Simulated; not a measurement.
A first try at an atomisation energy of C₂H₅NSi, SMILES C[SiH2]C#N, using the program's Python interface.

`run_tae.py`
```python
"""Atomisation energy of C2H5NSi at the given geometry."""

from collections import Counter

import dft as az


def energy_of(molecule, charge=0, unpaired=0):
    calc = (
        molecule.calculation()
        .basis(gaussian="def2-SVPD")
        .functional("PBE")
    )
    if charge:
        calc = calc.charge(charge)
    if unpaired:
        calc = calc.spin("collinear", total=unpaired)
    return calc.run(threads=1).report["etot"]

system = (
    az.Crystal.molecule()
    .atom("C", (-0.6485, 0.8778, -0.4732))
    .atom("Si", (-0.1149, -0.5596, 0.4652))
    .atom("C", (1.6605, -0.9395, 0.1051))
    .atom("N", (2.8844, -1.1589, -0.1069))
    .atom("H", (-0.5975, 0.7554, -1.5807))
    .atom("H", (-0.1182, 1.8298, -0.2254))
    .atom("H", (-1.7226, 1.1354, -0.2678))
    .atom("H", (-0.9344, -1.7014, 0.1071))
    .atom("H", (-0.3204, -0.2853, 1.9595))
)

# Hund ground states
unpaired = {"C": 2, "Si": 2, "N": 3, "H": 1}
counts = Counter(site.symbol for site in system.cartesian_sites)
atom_energy = {s: energy_of(az.Crystal.molecule().atom(s, (0, 0, 0)), 0, unpaired[s]) for s in counts}
whole = energy_of(system, 0, 0)
for s, e in atom_energy.items():
    print(f"{s:2s} x{counts[s]}  {e:14.5f} eV")
print(f"C2H5NSi: {whole:.5f} eV")
split = sum(counts[s] * e for s, e in atom_energy.items()) - whole
print(f"atomisation energy (no zero-point term): {split:.3f} eV, {split / sum(counts.values()):.3f} eV an atom")
```

```console
$ python run_tae.py
Traceback (most recent call last):
  File "run_tae.py", line 36, in <module>
    atom_energy = {s: energy_of(az.Crystal.molecule().atom(s, (0, 0, 0)), 0, unpaired[s]) for s in counts}
                      ~~~~~~~~~^^^^^^^^^^^^^^^^^^^^^^^^^^^^^^^^^^^^^^^^^^^^^^^^^^^^^^^^^^
  File "run_tae.py", line 18, in energy_of
    return calc.run(threads=1).report["etot"]
           ~~~~~~~~~~~~~~~~~~~~~~~~~~^^^^^^^^
KeyError: 'etot'
```

Find the fault and give the corrected script.

The fault: the report has no such key (the free energy stands under free_energy_ev). Mended:

```diff
--- before
+++ after
@@ -17,3 +17,3 @@
         calc = calc.spin("collinear", total=unpaired)
-    return calc.run(threads=1).report["etot"]
+    return calc.run(threads=1).report["free_energy_ev"]
```

With that change:

`python run_tae.py` gives:
```text
C  x2     -1027.28940 eV
Si x1     -7867.49492 eV
N  x1     -1482.14294 eV
H  x5       -13.56840 eV
C2H5NSi: -11508.57727 eV
atomisation energy (no zero-point term): 36.519 eV, 4.058 eV an atom
```

Total energies depend on the basis set; only differences at equal settings carry meaning. The geometry is a force-field or estimated start, not a minimum of this method, and the basis set is short of its limit. All parts are taken at fixed geometry, without zero-point energy. This functional overbinds, so such energies come out a few per cent too high (LDA far more). Finished in 9 s on 1 thread of AMD EPYC 7571, on a shared host, peak memory 0.2 GiB.
